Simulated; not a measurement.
# Sc2Al: a trial structure relaxed

Aim: relax a trial structure of Sc2Al and see where it ends.

Program: an electronic-structure code. Level of theory: DFT PBE, scalar-relativistic, plane waves, PAW. These are calculated values, not measurements.

1 further run of the same task is left out (it didn't finish).

### Step 1. The system as given

Symmetry: P6/mmm, No. 191, hexagonal system. The conventional cell has a = 4.586 Å, b = 4.586 Å, c = 6.384 Å, α = 90.00°, β = 90.00°, γ = 120.00°. Sc (site symmetry mmm) has 4 Sc at 2.29 Å and 4 Al at 2.55 Å as nearest neighbours. Around Sc (site symmetry 6/mmm) lie 2 Al at 2.09 Å. Al (site symmetry 6mm) is surrounded by 1 Sc at 2.09 Å and 1 Al at 2.21 Å.

Structure file:

```cif
data_structure
_symmetry_space_group_name_H-M 'P 1'
_symmetry_Int_Tables_number 1
_cell_length_a 4.5861
_cell_length_b 4.5861
_cell_length_c 6.3840
_cell_angle_alpha 90.000
_cell_angle_beta 90.000
_cell_angle_gamma 120.000
_cell_volume 116.28
loop_
_atom_site_label
_atom_site_type_symbol
_atom_site_fract_x
_atom_site_fract_y
_atom_site_fract_z
_atom_site_occupancy
Sc1 Sc 0.50000 0.00000 0.50000 1
Sc2 Sc 0.00000 0.50000 0.50000 1
Sc3 Sc 0.50000 0.50000 0.50000 1
Sc4 Sc 0.00000 0.00000 0.00000 1
Al1 Al 0.00000 0.00000 0.67301 1
Al2 Al 0.00000 0.00000 0.32699 1
```

The cell is invented: random cell by space group and Wyckoff sites (P6/mmm, No. 191). Its size is a rough estimate.

### Step 2. The guess as it stands, on a coarse mesh

File input.yaml:

```yaml
crystal:
  lattice:
    - [4.58609241, 0.0, 0.0]
    - [-2.2930462, 3.97167253, 0.0]
    - [0.0, 0.0, 6.38400621]
  atoms:
    - { symbol: Sc, position: [0.5, 0.0, 0.5] }
    - { symbol: Sc, position: [0.0, 0.5, 0.5] }
    - { symbol: Sc, position: [0.5, 0.5, 0.5] }
    - { symbol: Sc, position: [0.0, 0.0, 0.0] }
    - { symbol: Al, position: [0.0, 0.0, 0.67300991] }
    - { symbol: Al, position: [0.0, 0.0, 0.32699009] }
basis:
  ecutwfc: 420
kpoints:
  mp_grid: { grid: [6, 6, 4] }
hamiltonian:
  xc: pbe
scf:
  occupations: { method: gaussian, width: 0.1 }
  lower_state_search: "off"
output:
  forces: true
  stress: true
  eigenvalues: true
```

Command:

```sh
dft run input.yaml --threads 1 --pin off --max-ram 2560MiB --backend cpu --events-out ev --progress --plain --runs-dir out
```

Standard output, cut to the lines that bear on the results:

```text
[...]
SCF converged after 8 iterations
Free energy (F): -9603.389591 eV
[...]
E sigma→0 (E₀):  -9603.375372 eV
Entropy (-TS):   -0.028438 eV (-4.740 meV/atom)
Fermi energy:    9.312109 eV
[...]
--- Forces (eV/Å), atoms counted from 1 ---
  atom   1  Sc     0.00000000     0.00000000     0.00000000
  atom   2  Sc    -0.00000000     0.00000000     0.00000000
  atom   3  Sc    -0.00000000     0.00000000     0.00000000
  atom   4  Sc     0.00000000     0.00000000     0.00000000
  atom   5  Al     0.00000000     0.00000000    -0.43867734
  atom   6  Al     0.00000000     0.00000000     0.43867734
[...]
--- Stress (GPa, compression-positive) ---
       47.368263       0.000000       0.000000
        0.000000      47.368263       0.000000
        0.000000       0.000000      50.202907
  P = ⅓ Tr σ = 48.3131 GPa (483.131 kbar)
--- Band table (eV; the first three rows and the last of 21) ---
[...]
```

Run time: 4 s. Hardware: 1 thread of Intel Xeon Platinum 8488C (Sapphire Rapids), shared host; peak memory 0.44 GiB.

Read-out: pressure 48.3 GPa, largest force 0.44 eV/Å, gap on this mesh none (metal). A guess like this is first relaxed loosely on the coarse mesh.

### Step 3. Rough relaxation on the coarse mesh

input.yaml, as its differences from that of step 2:

```diff
@@ -25 +25,6 @@
   eigenvalues: true
+relax:
+  adjacent_minimum: "off"
+  f_tol: 0.04
+  max_steps: 70
+  cell: { stress_tol: 0.4 }
```

Command:

```sh
dft run input.yaml --threads 1 --pin off --max-ram 2560MiB --backend cpu --events-out ev --progress --plain --runs-dir out
```

Standard output:

```text
Warning: RAYON_NUM_THREADS=1 ignored (pool sized by the plan → 1); use --threads N
Engine: dft, x86_64-unknown-linux-gnu
Pseudopotentials: kind: paw
Pseudopotential: Sc, paw, valence charge 11, recommended cutoff 420 eV (normal), Sc.paw
Pseudopotential: Al, paw, valence charge 3, recommended cutoff 420 eV (normal), Al.paw
Functional definition: PBE
  parameter kappa = 0.804
  parameter beta = 0.06672455060314922
  exchange = pbe_x(kappa = kappa, mu = beta*pi^2/3)
  correlation = pbe_c(beta = beta)
Crystal: 6 atoms, lattice volume = 116.281 Å³
Basis set: ecut = 420 eV, 2283 PW (Γ), exchange–correlation on 64×64×90 points (8 copies of the dense FFT grid, shifted against one another)
Bands: 31, of which v1, the nominal top of the filled ones, is band 25 counted from 1 (24 counted from 0)
Symmetry: 24 space group operations
Space group: P6/mmm (ITA 191), of the structure as read, at distance tolerance 4.9e-5 Å
k-points: 21 of 144
Non-local potential: Sc, projectors of the file, l = 0: 3, l = 1: 2, l = 2: 3, l = 3: 1
Non-local potential: Al, projectors of the file, l = 0: 2, l = 1: 2, l = 2: 1
PAW form: soft (Blöchl's): semilocal exchange-correlation on the pseudo side does not see the compensation charge
PAW one-centre angular grid: Sc, 590 points (default); XC on 64 Gauss nodes
PAW one-centre angular grid: Al, 110 points (default); XC on 64 Gauss nodes
Initial density: superposition of atomic densities (neutral atoms: chi_scale 0, normalization atom), corrected by the library's trained network
Initial wavefunctions: pseudopotential atomic-orbital guess
Functional: x = pbe(κ = 0.804, μ = 0.2195149727645171), c = pbe(β = 0.06672455060314922)
SCF iter   1: F=—  HF=-9603.433963 eV  |F-HF|=—  |Δ(HF+E_count)|=         —  Δρ=1.16e-2  dr2=5.95e-1  ethr=1.77e-3  ⟨swp⟩=6.8  Hψ=2859  notcnv=0
preconditioner: auto → Kerker (q_TF=auto, 2.370 Å⁻¹)  [metal: Δε(μ)=0.058 eV  Ē_g=3.375 eV  σ=0.100 eV  W_gap=0.31  n_scr=22 (ndim 8)  ℏωp=14.6 eV  f_vac=0.000  D(μ)=7.59/eV (n_scr^D=96)]
SCF iter   2: F=—  HF=-9603.405127 eV  |F-HF|=—  |Δ(HF+E_count)|=   2.88e-2  Δρ=6.66e-3  dr2=1.88e-1  ethr=1.19e-3  ⟨swp⟩=1.0  Hψ=819  notcnv=0
SCF iter   3: F=—  HF=-9603.389969 eV  |F-HF|=—  |Δ(HF+E_count)|=   1.52e-2  Δρ=1.65e-3  dr2=1.24e-2  ethr=3.76e-4  ⟨swp⟩=1.9  Hψ=730  notcnv=0  defer=1
SCF iter   4: F=—  HF=-9603.389432 eV  |F-HF|=—  |Δ(HF+E_count)|=   5.37e-4  Δρ=5.38e-4  dr2=5.88e-4  ethr=2.47e-5  ⟨swp⟩=2.0  Hψ=746  notcnv=0  defer=1
SCF iter   5: F=—  HF=-9603.389503 eV  |F-HF|=—  |Δ(HF+E_count)|=   7.16e-5  Δρ=1.69e-4  dr2=1.24e-4  ethr=1.18e-6  ⟨swp⟩=2.0  Hψ=801  notcnv=0  defer=1
SCF iter   6: F=—  HF=-9603.389520 eV  |F-HF|=—  |Δ(HF+E_count)|=   1.66e-5  Δρ=6.15e-5  dr2=9.77e-6  ethr=2.49e-7  ⟨swp⟩=2.0  Hψ=780  notcnv=0  defer=1
SCF iter   7: F=—  HF=-9603.389591 eV  |F-HF|=—  |Δ(HF+E_count)|=   7.11e-5  Δρ=1.66e-5  dr2=7.53e-7  ethr=1.95e-8  ⟨swp⟩=2.0  Hψ=870  notcnv=0  defer=13
SCF iter   8: F=-9603.389591 eV  HF=-9603.389591 eV  |F-HF|=2.31e-9  |Δ(HF+E_count)|=   6.21e-8  Δρ=5.84e-6  dr2=5.32e-8  ethr=2.00e-10  ⟨swp⟩=9.9  Hψ=2982  notcnv=0
SCF 1 converged in 8 iterations: F = -9603.389591 eV  dr2 = 5.32e-8
relax step   1: F+E_penalty+E_count = -9603.38959117 eV  Δ(F+E_penalty+E_count) = +0.000e0 eV  max|allowed force component| = 4.387e-1 eV/Å  Δτ_max = 0.0000 Å  P = +48.313 GPa  Ω = 116.281 Å³  (8 SCF iters, dr2 threshold 1.00e-7 eV, accepted)
Crystal: 6 atoms, lattice volume = 132.848 Å³
Basis set: ecut = 420 eV, 2561 PW (Γ), exchange–correlation on 64×64×90 points (8 copies of the dense FFT grid, shifted against one another)
Initial density: handed on by an earlier stage of this run
Initial wavefunctions: those handed on with the density
SCF iter   1: F=—  HF=-9608.131447 eV  |F-HF|=—  |Δ(HF+E_count)|=         —  Δρ=3.94e-2  dr2=1.18e1  ethr=3.10e-3  ⟨swp⟩=7.2  Hψ=2663  notcnv=0
preconditioner: auto → LDOS  [metal: Δε(μ)=0.060 eV  Ē_g=3.012 eV  σ=0.100 eV  W_gap=0.30  n_scr=22 (ndim 8)  ℏωp=13.7 eV  f_vac=0.080  D(μ)=5.17/eV (n_scr^D=40)  β→1.0]
SCF iter   2: F=—  HF=-9607.602129 eV  |F-HF|=—  |Δ(HF+E_count)|=   5.29e-1  Δρ=2.10e-2  dr2=2.23e0  ethr=3.10e-3  ⟨swp⟩=2.7  Hψ=1120  notcnv=0  defer=7
SCF iter   3: F=—  HF=-9607.431885 eV  |F-HF|=—  |Δ(HF+E_count)|=   1.70e-1  Δρ=3.13e-3  dr2=2.80e-2  ethr=3.10e-3  ⟨swp⟩=2.1  Hψ=911  notcnv=0  defer=9
SCF iter   4: F=—  HF=-9607.426650 eV  |F-HF|=—  |Δ(HF+E_count)|=   5.24e-3  Δρ=1.42e-3  dr2=4.41e-3  ethr=5.59e-5  ⟨swp⟩=2.0  Hψ=1253  notcnv=0  defer=13
SCF iter   5: F=—  HF=-9607.426659 eV  |F-HF|=—  |Δ(HF+E_count)|=   8.80e-6  Δρ=5.76e-4  dr2=1.36e-3  ethr=8.82e-6  ⟨swp⟩=2.0  Hψ=827  notcnv=0  defer=13
SCF iter   6: F=—  HF=-9607.426455 eV  |F-HF|=—  |Δ(HF+E_count)|=   2.04e-4  Δρ=1.80e-4  dr2=5.09e-5  ethr=2.71e-6  ⟨swp⟩=2.0  Hψ=824  notcnv=0  defer=13
SCF iter   7: F=—  HF=-9607.426450 eV  |F-HF|=—  |Δ(HF+E_count)|=   5.37e-6  Δρ=4.31e-5  dr2=3.32e-6  ethr=1.02e-7  ⟨swp⟩=2.0  Hψ=826  notcnv=0  defer=13
SCF iter   8: F=-9607.426451 eV  HF=-9607.426451 eV  |F-HF|=1.06e-8  |Δ(HF+E_count)|=   1.14e-6  Δρ=1.36e-5  dr2=2.54e-7  ethr=1.20e-9  ⟨swp⟩=9.8  Hψ=2994  notcnv=0
SCF 2 converged in 8 iterations: F = -9607.426451 eV  dr2 = 2.54e-7
relax step   2: F+E_penalty+E_count = -9607.42645082 eV  Δ(F+E_penalty+E_count) = -4.037e0 eV  max|allowed force component| = 1.774e-1 eV/Å  Δτ_max = 0.0219 Å  P = +30.905 GPa  Ω = 132.848 Å³  energy of the carried Pulay correction = -4.815e-3 eV  (8 SCF iters, dr2 threshold 6.00e-7 eV, accepted)
Crystal: 6 atoms, lattice volume = 151.451 Å³
Basis set: ecut = 420 eV, 3005 PW (Γ), exchange–correlation on 64×64×90 points (8 copies of the dense FFT grid, shifted against one another)
SCF iter   1: F=—  HF=-9610.895017 eV  |F-HF|=—  |Δ(HF+E_count)|=         —  Δρ=3.69e-2  dr2=1.20e1  ethr=3.10e-3  ⟨swp⟩=7.2  Hψ=2613  notcnv=0
preconditioner: auto → LDOS  [metal: Δε(μ)=0.035 eV  Ē_g=2.821 eV  σ=0.100 eV  W_gap=0.19  n_scr=22 (ndim 8)  ℏωp=12.8 eV  f_vac=0.097  D(μ)=5.83/eV (n_scr^D=40)  β→1.0]
SCF iter   2: F=—  HF=-9610.369575 eV  |F-HF|=—  |Δ(HF+E_count)|=   5.25e-1  Δρ=1.60e-2  dr2=1.27e0  ethr=3.10e-3  ⟨swp⟩=2.5  Hψ=1106  notcnv=0  defer=4
SCF iter   3: F=—  HF=-9610.252204 eV  |F-HF|=—  |Δ(HF+E_count)|=   1.17e-1  Δρ=3.26e-3  dr2=3.25e-2  ethr=2.54e-3  ⟨swp⟩=2.0  Hψ=909  notcnv=0  defer=4
SCF iter   4: F=—  HF=-9610.245972 eV  |F-HF|=—  |Δ(HF+E_count)|=   6.23e-3  Δρ=1.20e-3  dr2=4.52e-3  ethr=6.50e-5  ⟨swp⟩=2.0  Hψ=1103  notcnv=0  defer=8
SCF iter   5: F=—  HF=-9610.245818 eV  |F-HF|=—  |Δ(HF+E_count)|=   1.53e-4  Δρ=4.77e-4  dr2=1.29e-3  ethr=9.04e-6  ⟨swp⟩=2.0  Hψ=817  notcnv=0  defer=8
SCF iter   6: F=—  HF=-9610.245626 eV  |F-HF|=—  |Δ(HF+E_count)|=   1.93e-4  Δρ=1.29e-4  dr2=9.67e-5  ethr=2.58e-6  ⟨swp⟩=2.0  Hψ=810  notcnv=0  defer=8
SCF iter   7: F=—  HF=-9610.245482 eV  |F-HF|=—  |Δ(HF+E_count)|=   1.44e-4  Δρ=4.14e-5  dr2=4.39e-6  ethr=1.93e-7  ⟨swp⟩=2.0  Hψ=814  notcnv=0  defer=8
SCF iter   8: F=-9610.245482 eV  HF=-9610.245482 eV  |F-HF|=7.49e-8  |Δ(HF+E_count)|=   2.47e-7  Δρ=1.24e-5  dr2=2.10e-7  ethr=1.20e-9  ⟨swp⟩=9.0  Hψ=2979  notcnv=0
SCF 3 converged in 8 iterations: F = -9610.245482 eV  dr2 = 2.10e-7
relax step   3: F+E_penalty+E_count = -9610.24548213 eV  Δ(F+E_penalty+E_count) = -2.819e0 eV  max|allowed force component| = 2.154e-1 eV/Å  Δτ_max = 0.0173 Å  P = +18.423 GPa  Ω = 151.451 Å³  energy of the carried Pulay correction = -9.518e-3 eV  (8 SCF iters, dr2 threshold 6.00e-7 eV, accepted)
[... 11 lines left out ...]
relax step   4: F+E_penalty+E_count = -9611.96133152 eV  Δ(F+E_penalty+E_count) = -1.716e0 eV  max|allowed force component| = 1.057e-1 eV/Å  Δτ_max = 0.0196 Å  P = +9.551 GPa  Ω = 171.412 Å³  energy of the carried Pulay correction = -1.390e-2 eV  (7 SCF iters, dr2 threshold 6.00e-7 eV, accepted)
[... 12 lines left out ...]
relax step   5: F+E_penalty+E_count = -9612.77448005 eV  Δ(F+E_penalty+E_count) = -8.131e-1 eV  max|allowed force component| = 3.886e-2 eV/Å  Δτ_max = 0.0188 Å  P = +2.954 GPa  Ω = 192.874 Å³  energy of the carried Pulay correction = -1.800e-2 eV  (8 SCF iters, dr2 threshold 6.00e-7 eV, accepted)
[... 11 lines left out ...]
relax step   6: F+E_penalty+E_count = -9612.88266999 eV  Δ(F+E_penalty+E_count) = -1.082e-1 eV  max|allowed force component| = 1.935e-2 eV/Å  Δτ_max = 0.0068 Å  P = -0.192 GPa  Ω = 206.033 Å³  energy of the carried Pulay correction = -2.026e-2 eV  (7 SCF iters, dr2 threshold 6.00e-7 eV, accepted)
[... 13 lines left out ...]
relax step   7: F+E_penalty+E_count = -9613.18971298 eV  Δ(F+E_penalty+E_count) = -3.070e-1 eV  max|allowed force component| = 2.954e-2 eV/Å  Δτ_max = 0.0000 Å  P = +1.778 GPa  Ω = 206.033 Å³  stress off target by 1.93e0 GPa  SCF on the basis re-selected at this cell (its energy is not comparable with the rows above)  (7 SCF iters)
[... 13 lines left out ...]
relax step   8: F+E_penalty+E_count = -9613.24867463 eV  Δ(F+E_penalty+E_count) = -5.896e-2 eV  max|allowed force component| = 1.702e-2 eV/Å  Δτ_max = 0.0034 Å  P = +0.620 GPa  Ω = 214.063 Å³  energy of the carried Pulay correction = -1.327e-3 eV  (7 SCF iters, dr2 threshold 6.00e-7 eV, accepted)
[... 11 lines left out ...]
relax step   9: F+E_penalty+E_count = -9613.25761415 eV  Δ(F+E_penalty+E_count) = -8.940e-3 eV  max|allowed force component| = 8.541e-3 eV/Å  Δτ_max = 0.0020 Å  P = -0.042 GPa  Ω = 219.437 Å³  energy of the carried Pulay correction = -2.359e-3 eV  (6 SCF iters, dr2 threshold 6.00e-7 eV, accepted)
iter 1 solved again at ethr=1.63e-6 eV; its pass at ethr=3.10e-3 eV (dr2=8.15e-4 eV) is discarded
SCF iter   1: F=—  HF=-9613.259804 eV  |F-HF|=—  |Δ(HF+E_count)|=         —  Δρ=7.28e-5  dr2=1.65e-6  ethr=1.63e-6  ⟨swp⟩=3.7  Hψ=4521  notcnv=0
eigensolver tolerance schedule: the retry pair's looser diagonalisation over-reported the residual by 492.57 of it (diagonalisation noise at 0.35 of the residual, at the tolerance the schedule requests for it); recorded, not acted on — ethr = c·dr2/N_el stays at c = 1.0e-1
preconditioner: auto → LDOS  [metal: Δε(μ)=0.012 eV  Ē_g=2.440 eV  σ=0.100 eV  W_gap=0.07  n_scr=34 (ndim 8)  ℏωp=10.6 eV  f_vac=0.126  D(μ)=8.28/eV (n_scr^D=60)  β→1.0]
SCF iter   2: F=—  HF=-9613.259827 eV  |F-HF|=—  |Δ(HF+E_count)|=   2.23e-5  Δρ=1.25e-5  dr2=4.34e-7  ethr=3.30e-9  ⟨swp⟩=2.9  Hψ=1285  notcnv=0
SCF iter   3: F=—  HF=-9613.259827 eV  |F-HF|=—  |Δ(HF+E_count)|=   6.55e-8  Δρ=3.18e-6  dr2=2.62e-8  ethr=8.69e-10  ⟨swp⟩=2.2  Hψ=1039  notcnv=0
SCF iter   4: F=—  HF=-9613.259827 eV  |F-HF|=—  |Δ(HF+E_count)|=   5.90e-9  Δρ=7.25e-7  dr2=4.12e-9  ethr=7.68e-12  ⟨swp⟩=5.9  Hψ=2331  notcnv=0
SCF iter   5: F=-9613.259827 eV  HF=-9613.259827 eV  |F-HF|=3.42e-10  |Δ(HF+E_count)|=   1.50e-9  Δρ=4.84e-7  dr2=9.49e-10  ethr=7.68e-12  ⟨swp⟩=4.7  Hψ=2041  notcnv=0
SCF 10 converged in 5 iterations: F = -9613.259827 eV  dr2 = 9.49e-10
relax step  10: F+E_penalty+E_count = -9613.25982659 eV  Δ(F+E_penalty+E_count) = -2.212e-3 eV  max|allowed force component| = 8.032e-3 eV/Å  Δτ_max = 0.0000 Å  P = -0.047 GPa  Ω = 219.437 Å³  stress off target by 5.34e-2 GPa  SCF on the basis re-selected at this cell (its energy is not comparable with the rows above)  (5 SCF iters)
basis re-selected at this cell: Δ(F+E_penalty+E_count) = -2.212e-3 eV, ΔP = -0.005 GPa vs the last step (what re-selecting the basis moved, of the pressure what is left beyond the Pulay correction that the steps carried, after the strain that the cell walked since its last selection, with what the two solves' SCF thresholds leave and, on support functions, any second-order correction that the steps lacked; it is no measure of the basis error at this ecutwfc). This SCF's stress stands 5.34e-2 GPa from its target on what of the cell is left free (relax.cell.stress_tol is 4.00e-1 GPa) and its largest allowed force component is 8.03e-3 eV/Å (relax.f_tol is 4.00e-2 eV/Å): within both
SCF converged after 5 iterations
Free energy (F): -9613.259827 eV
Harris-Foulkes:  -9613.259827 eV  (|F-HF|=3.42e-10)
Internal energy: -9613.218442 eV  (E = F + TS)
E sigma→0 (E₀):  -9613.239134 eV
Entropy (-TS):   -0.041385 eV (-6.897 meV/atom)
Fermi energy:    3.982672 eV
--- Per-component energies (eV) ---
  E_band       = -916.249167
  E_kinetic    = 1084.746876
  E_local      = -5728.488600  (includes V_loc(G=0)·N_el)
  E_nonlocal   = 361.935073
  E_hartree    = 2204.150132
  E_xc         = -490.716490
  E_vxc        = -566.333346  (∫ρ·V_xc dr)
  E_paw        = -4759.941606  (= ΣΔE_a)
  E_vpaw       = -476.411647  (= ΣTr[D̂ρ^β])
  E_aug_tail   = 0.000037  (compensation charges beyond the density's cutoff)
  E_ewald      = -2284.903864
  E_smearing   = -0.041385  (= −TS)
  E_closure    = -0.000000  (closes the sum)
  Σ components = -9613.259827   (vs F -9613.259827, Δ=0.00e0)
--- Forces (eV/Å), atoms counted from 1 ---
  atom   1  Sc     0.00000000     0.00000000     0.00000000
  atom   2  Sc    -0.00000000     0.00000000     0.00000000
  atom   3  Sc    -0.00000000    -0.00000000     0.00000000
  atom   4  Sc     0.00000000     0.00000000     0.00000000
  atom   5  Al     0.00000000     0.00000000     0.00803152
  atom   6  Al    -0.00000000    -0.00000000    -0.00803152
  max |Σ_I F_I| component: 5.78e-19 eV/Å
--- Stress (GPa, compression-positive) ---
       -0.043813      -0.000000       0.000000
       -0.000000      -0.043813       0.000000
        0.000000       0.000000      -0.053400
  P = ⅓ Tr σ = -0.0470 GPa (-0.470 kbar)
--- Band table (eV; the first three rows and the last of 21) ---
  k-point 0: bands = ["-46.9378", "-45.5075", "-45.3698", "-45.3698", "-25.7058", "-25.7058", "-25.2533", "-24.6008", "-24.3062", "-24.3062", "-24.1875", "-24.0658", "-24.0658", "-23.8576", "-23.6989", "-23.6989", "-2.7377", "0.8210", "1.5856", "1.8811", "3.3614", "3.3614", "3.4536", "3.4536", "3.4995", "3.4995", "3.6721", "3.8992", "4.5782", "4.5782", "4.9905"]
  k-point 1: bands = ["-46.9378", "-45.5075", "-45.3698", "-45.3698", "-25.7058", "-25.7058", "-25.2533", "-24.6008", "-24.3063", "-24.3063", "-24.1875", "-24.0658", "-24.0658", "-23.8576", "-23.6989", "-23.6989", "-2.6897", "0.2749", "1.7519", "2.5025", "3.2593", "3.2593", "3.5083", "3.5083", "3.5709", "3.5709", "3.6669", "3.9055", "4.5778", "4.5778", "5.0013"]
  k-point 2: bands = ["-46.9378", "-45.5075", "-45.3698", "-45.3698", "-25.7058", "-25.7058", "-25.2533", "-24.6008", "-24.3063", "-24.3063", "-24.1875", "-24.0658", "-24.0658", "-23.8576", "-23.6989", "-23.6989", "-2.6372", "-0.0467", "1.7764", "3.1304", "3.2066", "3.2066", "3.5173", "3.5173", "3.6390", "3.6390", "3.6618", "3.8739", "4.5774", "4.5774", "5.0131"]
  k-point 20: bands = ["-46.9378", "-45.4392", "-45.4392", "-45.3699", "-25.7059", "-25.7059", "-25.2533", "-24.2640", "-24.2640", "-24.2120", "-24.1269", "-24.1269", "-24.0661", "-23.9804", "-23.9804", "-23.8033", "-1.9088", "0.1168", "1.3754", "1.3754", "3.4220", "3.4220", "3.9115", "3.9115", "3.9882", "4.3546", "4.3546", "4.4773", "4.5122", "4.6683", "4.6683"]
--- Relaxed structure (8 steps of the walk, 8 accepted, 2 SCFs on fresh bases) ---
  F+E_penalty+E_count = -9613.25982659 eV   max|allowed force component| = 8.032e-3 eV/Å   (the final SCF, on the basis selected at the relaxed cell)
  cell:  # Å, volume = 219.4373 Å³
    - [5.721835224959387, -3.601653208603791e-9, 0.0]
    - [-2.8609176093605697, 4.955254662884302, 0.0]
    - [0.0, 0.0, 7.739434317145039]
  atoms:
    - { symbol: Sc, position: [0.5, 0.0, 0.5000000000000001] }
    - { symbol: Sc, position: [5.551115123125783e-17, 0.5000000000000001, 0.5000000000000001] }
    - { symbol: Sc, position: [0.5, 0.5000000000000001, 0.5000000000000001] }
    - { symbol: Sc, position: [5.257864021303456e-35, -3.314859194769232e-37, -1.1322066811142244e-20] }
    - { symbol: Al, position: [2.5576902354468204e-35, 1.4317036381803797e-35, 0.6589558548853711] }
    - { symbol: Al, position: [3.2757319665916885e-35, 4.661323969367663e-35, 0.3410441451146293] }
```

Run time: 59 s. Hardware: 1 thread of Intel Xeon Platinum 8488C (Sapphire Rapids), shared host; peak memory 0.56 GiB.

Relaxation path:

| step | E - E(step 1) (eV/cell) | largest force component (eV/Å) | pressure (GPa) | volume (Å³) |
| --- | --- | --- | --- | --- |
| 1 | 0.0000 | 0.4387 | 48.31 | 116.28 |
| 2 | -4.0369 | 0.1774 | 30.91 | 132.85 |
| 3 | -6.8559 | 0.2154 | 18.42 | 151.45 |
| 4 | -8.5717 | 0.1057 | 9.55 | 171.41 |
| 5 | -9.3849 | 0.0389 | 2.95 | 192.87 |
| 6 | -9.4931 | 0.0193 | -0.19 | 206.03 |
| 7 | -9.8001 | 0.0295 | 1.78 | 206.03 |
| 8 | -9.8591 | 0.0170 | 0.62 | 214.06 |
| 9 | -9.8680 | 0.0085 | -0.04 | 219.44 |
| 10 | -9.8702 | 0.0080 | -0.05 | 219.44 |

Step 1 is the start. Steps 7, 10 each repeat the geometry before them on a plane-wave basis chosen anew, so the energy can jump there without any move.

|  | before | after | change |
| --- | --- | --- | --- |
| a (Å) | 4.586 | 5.722 | +24.8 % |
| b (Å) | 4.586 | 5.722 | +24.8 % |
| c (Å) | 6.384 | 7.739 | +21.2 % |
| volume (Å³/atom) | 19.38 | 36.57 | +88.7 % |
| shortest distance (Å) | 2.088 | 2.460 | +17.9 % |
| space group (0.01 Å) | P6/mmm | P6/mmm | same |

The run keeps the 24 symmetry operations of the start, so it could not have lowered the symmetry.

[end of part 1 of 2]
